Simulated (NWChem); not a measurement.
# bromotrifluoromethane (CBrF3); SMILES BrC(F)(F)F

Computed with NWChem. Medium grid unless said otherwise, to which SCAN and Minnesota functionals are sensitive. Coordinates come from a PBE0/def2-SVP optimisation. Total energies of different functionals are on different scales.

| level | energy (Ha) | highest occupied level (eV) | orbital gap (eV) | dipole (D) | relative time |
|---|---|---|---|---|---|
| LDA (Slater exchange, VWN5)/def2-TZVPD | -2906.1909 | -7.97 | 5.71 | 0.28 | 1 |
| PBE/def2-TZVPD | -2911.2371 | -7.78 | 5.77 | 0.22 | 1 |
| BLYP/def2-TZVPD | -2911.9368 | -7.64 | 5.65 | 0.29 | 1 |
| TPSS/def2-TZVPD | -2911.8727 | -7.91 | 5.99 | 0.23 | 1 |
| r2SCAN/def2-TZVPD | -2911.7902 | -8.13 | 6.35 | 0.21 | 1 |
| B3LYP/def2-TZVPD | -2911.9665 | -8.93 | 7.56 | 0.40 | 1 |
| PBE0/def2-TZVPD | -2911.3208 | -9.20 | 8.16 | 0.34 | 1 |
| M06-2X/def2-TZVPD | -2911.8653 | -10.53 | 10.25 | 0.45 | 1 |
| CAM-B3LYP/def2-TZVPD | -2911.9861 | -10.62 | 10.53 | 0.46 | 10 |
| Hartree-Fock/def2-TZVPD | -2908.7466 | -12.42 | 13.68 | 0.56 | 1 |

Times are rough ratios from one shared machine.
